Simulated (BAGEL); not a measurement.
**HF/6-31G(d) (density fitting with cc-pvqz-jkfit, spherical functions) run of C3H10OSi (trimethylsilanol)**

Aim: the vertical ionisation energy of C3H10OSi (trimethylsilanol) at HF/6-31G* (density fitting with cc-pvqz-jkfit, spherical functions), from 2 runs. 

Program for the calculation: BAGEL 1.2.2.

5 further runs of the same task are left out: 4 that didn't finish, 1 set aside as unsound or not needed.

## Step 1: Starting point

The species is C3H10OSi (15 atoms), meant as a singlet with charge 0. SMILES: `C[Si](C)(C)O`. The shape is that of a PBE0-D4/def2-TZVP optimisation. This is one conformer, not always the lowest.

Bond lengths: C1–Si2 1.870 Å, Si2–C3 1.870 Å, Si2–C4 1.861 Å, Si2–O5 1.660 Å, C1–H6 1.094 Å, C1–H7 1.094 Å, C1–H8 1.093 Å, C3–H9 1.094 Å, C3–H10 1.093 Å, C3–H11 1.094 Å, C4–H12 1.093 Å, C4–H13 1.093 Å, C4–H14 1.093 Å, O5–H15 0.957 Å. Some angles: C1–Si2–C3 109.3°, C1–Si2–C4 111.0°, C1–Si2–O5 110.3°, C3–Si2–C4 111.0°, C3–Si2–O5 110.3°, C4–Si2–O5 104.8°, Si2–C1–H6 111.5°, Si2–C1–H7 111.0°, Si2–C1–H8 111.0°, Si2–C3–H9 111.5°.

## Step 2: The energy at HF/6-31G(d) (density fitting with cc-pvqz-jkfit, spherical functions)

The input, input.json:

```json
{ "bagel" : [

{
  "title" : "molecule",
  "basis" : "6-31gs.json",
  "df_basis" : "cc-pvqz-jkfit",
  "angstrom" : true,
  "geometry" : [
    { "atom" : "C", "xyz" : [      -1.759880,       0.191150,       0.071540 ] },
    { "atom" : "Si", "xyz" : [       0.089930,       0.200980,      -0.204700 ] },
    { "atom" : "C", "xyz" : [       0.959910,       0.370300,       1.442320 ] },
    { "atom" : "C", "xyz" : [       0.639300,      -1.339490,      -1.093220 ] },
    { "atom" : "O", "xyz" : [       0.516200,       1.448090,      -1.213440 ] },
    { "atom" : "H", "xyz" : [      -2.095970,       1.106050,       0.568270 ] },
    { "atom" : "H", "xyz" : [      -2.057470,      -0.651720,       0.702020 ] },
    { "atom" : "H", "xyz" : [      -2.296730,       0.107790,      -0.876880 ] },
    { "atom" : "H", "xyz" : [       0.664600,       1.288070,       1.959260 ] },
    { "atom" : "H", "xyz" : [       2.044780,       0.393380,       1.311290 ] },
    { "atom" : "H", "xyz" : [       0.718200,      -0.468650,       2.101280 ] },
    { "atom" : "H", "xyz" : [       0.405110,      -2.234400,      -0.510590 ] },
    { "atom" : "H", "xyz" : [       1.717690,      -1.322690,      -1.268870 ] },
    { "atom" : "H", "xyz" : [       0.142180,      -1.426990,      -2.062380 ] },
    { "atom" : "H", "xyz" : [       0.312140,       2.338130,      -0.925910 ] }
  ]
},

{
  "title" : "hf",
  "charge" : 0
},

{
  "title" : "print",
  "file" : "orbitals.molden",
  "orbitals" : true
}

]}
```

The basis set 6-31G* is read from a file made from the Basis Set Exchange's data (not shown).

Command:

```bash
BAGEL_NUM_THREADS=1 BAGEL input.json > input.out
```

The program printed:

```text
* using 1 threads per process

  ===============================================================
  ===============================================================

  *** Geometry ***

  { "atom" : "C", "xyz" : [     -3.325691,      0.361221,      0.135191 ] },
  { "atom" : "Si", "xyz" : [      0.169943,      0.379797,     -0.386827 ] },
  { "atom" : "C", "xyz" : [      1.813967,      0.699766,      2.725590 ] },
  { "atom" : "C", "xyz" : [      1.208102,     -2.531269,     -2.065886 ] },
  { "atom" : "O", "xyz" : [      0.975477,      2.736494,     -2.293069 ] },
  { "atom" : "H", "xyz" : [     -3.960809,      2.090132,      1.073875 ] },
  { "atom" : "H", "xyz" : [     -3.888055,     -1.231572,      1.326626 ] },
  { "atom" : "H", "xyz" : [     -4.340191,      0.203694,     -1.657063 ] },
  { "atom" : "H", "xyz" : [      1.255912,      2.434100,      3.702465 ] },
  { "atom" : "H", "xyz" : [      3.864074,      0.743380,      2.477979 ] },
  { "atom" : "H", "xyz" : [      1.357201,     -0.885620,      3.970844 ] },
  { "atom" : "H", "xyz" : [      0.765547,     -4.222404,     -0.964875 ] },
  { "atom" : "H", "xyz" : [      3.245964,     -2.499522,     -2.397817 ] },
  { "atom" : "H", "xyz" : [      0.268681,     -2.696620,     -3.897333 ] },
  { "atom" : "H", "xyz" : [      0.589859,      4.418425,     -1.749716 ] },

  Number of auxiliary basis functions:     1082

  Since a DF basis is specified, we compute 2- and 3-index integrals:
    o Being stored without compression. Storage requirement is 0.076 GB

  Number of basis functions:       94
  Number of electrons      :       50

    * METHOD: MOLECULE                             2.52

  *** RHF ***

  === Nuclear Repulsion ===
   251.4890555610

      * DIIS with orbital gradients will be used.

  === RHF iteration (6-31gs.json) ===
      0       -483.02815425          0.01837572           0.23
      1       -483.21355957          0.00957508           0.23
      2       -483.27336576          0.00179146           0.23
      3       -483.27569885          0.00051291           0.22
      4       -483.27591555          0.00005588           0.22
      5       -483.27591953          0.00001026           0.23
      6       -483.27591966          0.00000246           0.22
      7       -483.27591967          0.00000069           0.22
      8       -483.27591967          0.00000015           0.22
      9       -483.27591967          0.00000006           0.23
     10       -483.27591967          0.00000003           0.25
     11       -483.27591967          0.00000001           0.22
    * SCF iteration converged.

    * Permanent dipole moment:
           (    0.270735,    -0.206774,    -0.509368) a.u.

    * METHOD: HF                                   3.21

    * METHOD: PRINT                                0.02

  ===============================================================
```

Wall time 8.1 s (1 thread of Intel Xeon 6975P-C (Granite Rapids), shared host); peak memory 0.27 GiB.

## Step 3: The doublet cation, same level

The input, input.json:

```json
{ "bagel": [

{
  "title": "molecule",
  "basis": "6-31gs.json",
  "df_basis": "cc-pvqz-jkfit",
  "angstrom": true,
  "geometry": [
    { "atom": "C", "xyz": [   -1.759880,    0.191150,    0.071540 ] },
    { "atom": "Si", "xyz": [    0.089930,    0.200980,   -0.204700 ] },
    { "atom": "C", "xyz": [    0.959910,    0.370300,    1.442320 ] },
    { "atom": "C", "xyz": [    0.639300,   -1.339490,   -1.093220 ] },
    { "atom": "O", "xyz": [    0.516200,    1.448090,   -1.213440 ] },
    { "atom": "H", "xyz": [   -2.095970,    1.106050,    0.568270 ] },
    { "atom": "H", "xyz": [   -2.057470,   -0.651720,    0.702020 ] },
    { "atom": "H", "xyz": [   -2.296730,    0.107790,   -0.876880 ] },
    { "atom": "H", "xyz": [    0.664600,    1.288070,    1.959260 ] },
    { "atom": "H", "xyz": [    2.044780,    0.393380,    1.311290 ] },
    { "atom": "H", "xyz": [    0.718200,   -0.468650,    2.101280 ] },
    { "atom": "H", "xyz": [    0.405110,   -2.234400,   -0.510590 ] },
    { "atom": "H", "xyz": [    1.717690,   -1.322690,   -1.268870 ] },
    { "atom": "H", "xyz": [    0.142180,   -1.426990,   -2.062380 ] },
    { "atom": "H", "xyz": [    0.312140,    2.338130,   -0.925910 ] }
  ]
},
{ "title": "uhf", "charge": 1, "nopen": 1 },
{ "title": "print", "file": "orbitals.molden", "orbitals": true }

]}
```

The basis set 6-31G* is read from a file made from the Basis Set Exchange's data (not shown).

Command:

```bash
BAGEL_NUM_THREADS=1 BAGEL input.json > input.out
```

The program printed:

```text
* using 1 threads per process

  ===============================================================
  ===============================================================

  *** Geometry ***

  { "atom" : "C", "xyz" : [     -3.325691,      0.361221,      0.135191 ] },
  { "atom" : "Si", "xyz" : [      0.169943,      0.379797,     -0.386827 ] },
  { "atom" : "C", "xyz" : [      1.813967,      0.699766,      2.725590 ] },
  { "atom" : "C", "xyz" : [      1.208102,     -2.531269,     -2.065886 ] },
  { "atom" : "O", "xyz" : [      0.975477,      2.736494,     -2.293069 ] },
  { "atom" : "H", "xyz" : [     -3.960809,      2.090132,      1.073875 ] },
  { "atom" : "H", "xyz" : [     -3.888055,     -1.231572,      1.326626 ] },
  { "atom" : "H", "xyz" : [     -4.340191,      0.203694,     -1.657063 ] },
  { "atom" : "H", "xyz" : [      1.255912,      2.434100,      3.702465 ] },
  { "atom" : "H", "xyz" : [      3.864074,      0.743380,      2.477979 ] },
  { "atom" : "H", "xyz" : [      1.357201,     -0.885620,      3.970844 ] },
  { "atom" : "H", "xyz" : [      0.765547,     -4.222404,     -0.964875 ] },
  { "atom" : "H", "xyz" : [      3.245964,     -2.499522,     -2.397817 ] },
  { "atom" : "H", "xyz" : [      0.268681,     -2.696620,     -3.897333 ] },
  { "atom" : "H", "xyz" : [      0.589859,      4.418425,     -1.749716 ] },

  Number of auxiliary basis functions:     1082

  Since a DF basis is specified, we compute 2- and 3-index integrals:
    o Being stored without compression. Storage requirement is 0.076 GB

  Number of basis functions:       94
  Number of electrons      :       50

    * METHOD: MOLECULE                             2.39

  *** Open-shell HF ***

  === Nuclear Repulsion ===
   251.4890555610

      * DIIS with orbital gradients will be used.

  === UHF iteration (6-31gs.json) ===
      0       -482.67315607          0.03462501           0.45
      1       -482.82394781          0.02287129           0.46
      2       -482.86741032          0.01627058           0.47
      3       -482.90968187          0.00109278           0.46
      4       -482.91049923          0.00044952           0.55
      5       -482.91067521          0.00015656           0.55
      6       -482.91073767          0.00006338           0.55
      7       -482.91074911          0.00002970           0.57
      8       -482.91075209          0.00001583           0.57
      9       -482.91075319          0.00001280           0.58
     10       -482.91075366          0.00000733           0.70
     11       -482.91075390          0.00000516           0.68
     12       -482.91075402          0.00000279           0.66
     13       -482.91075406          0.00000153           0.58
     14       -482.91075407          0.00000117           0.60
     15       -482.91075407          0.00000104           0.54
     16       -482.91075407          0.00000104           0.43
     17       -482.91075408          0.00000105           0.45
     18       -482.91075407          0.00000102           0.44
     19       -482.91075407          0.00000095           0.45
     20       -482.91075406          0.00000081           0.53
     21       -482.91075405          0.00000063           0.62
     22       -482.91075405          0.00000050           0.63
     23       -482.91075405          0.00000034           0.63
     24       -482.91075405          0.00000024           0.60
     25       -482.91075405          0.00000020           0.50
     26       -482.91075405          0.00000016           0.44
     27       -482.91075405          0.00000013           0.44
     28       -482.91075405          0.00000012           0.44
     29       -482.91075405          0.00000012           0.45
     30       -482.91075405          0.00000011           0.55
     31       -482.91075405          0.00000011           0.46
     32       -482.91075405          0.00000011           0.45
     33       -482.91075405          0.00000011           0.45
     34       -482.91075405          0.00000011           0.46
     35       -482.91075405          0.00000010           0.45
     36       -482.91075405          0.00000009           0.45
     37       -482.91075405          0.00000009           0.46
     38       -482.91075405          0.00000008           0.55
     39       -482.91075405          0.00000004           0.61
     40       -482.91075405          0.00000003           0.57
     41       -482.91075405          0.00000002           0.63
     42       -482.91075405          0.00000001           0.49
    * SCF iteration converged.

    * S^2 (UHF) is 0.7891

    * Permanent dipole moment:
           (    0.744396,    -0.330668,    -1.429921) a.u.

    * METHOD: UHF                                 23.26

    * METHOD: PRINT                                0.01

  ===============================================================
```

It took 27 s on 1 thread of Intel Xeon 6975P-C (Granite Rapids), shared host; peak memory 0.27 GiB.

## Step 4: What came out

At HF/6-31G* (density fitting with cc-pvqz-jkfit, spherical functions):

| quantity | value |
| --- | --- |
| singlet C3H10OSi: total energy | -483.27592 Eh |
| singlet C3H10OSi: dipole moment | 1.56 D |
| singlet C3H10OSi: HOMO energy | -11.31 eV |
| singlet C3H10OSi: LUMO energy | 5.20 eV |
| singlet C3H10OSi: HOMO–LUMO gap | 16.52 eV |
| doublet cation: total energy | -482.91075 Eh |
| doublet cation: ⟨S²⟩ | 0.789 |
| vertical ionisation energy (to the doublet cation) | 9.937 eV |

**Reading.** The vertical ionisation energy comes to 9.94 eV (959 kJ/mol). The negative HOMO energy of the first species, 11.31 eV, lies 1.37 eV above that difference.
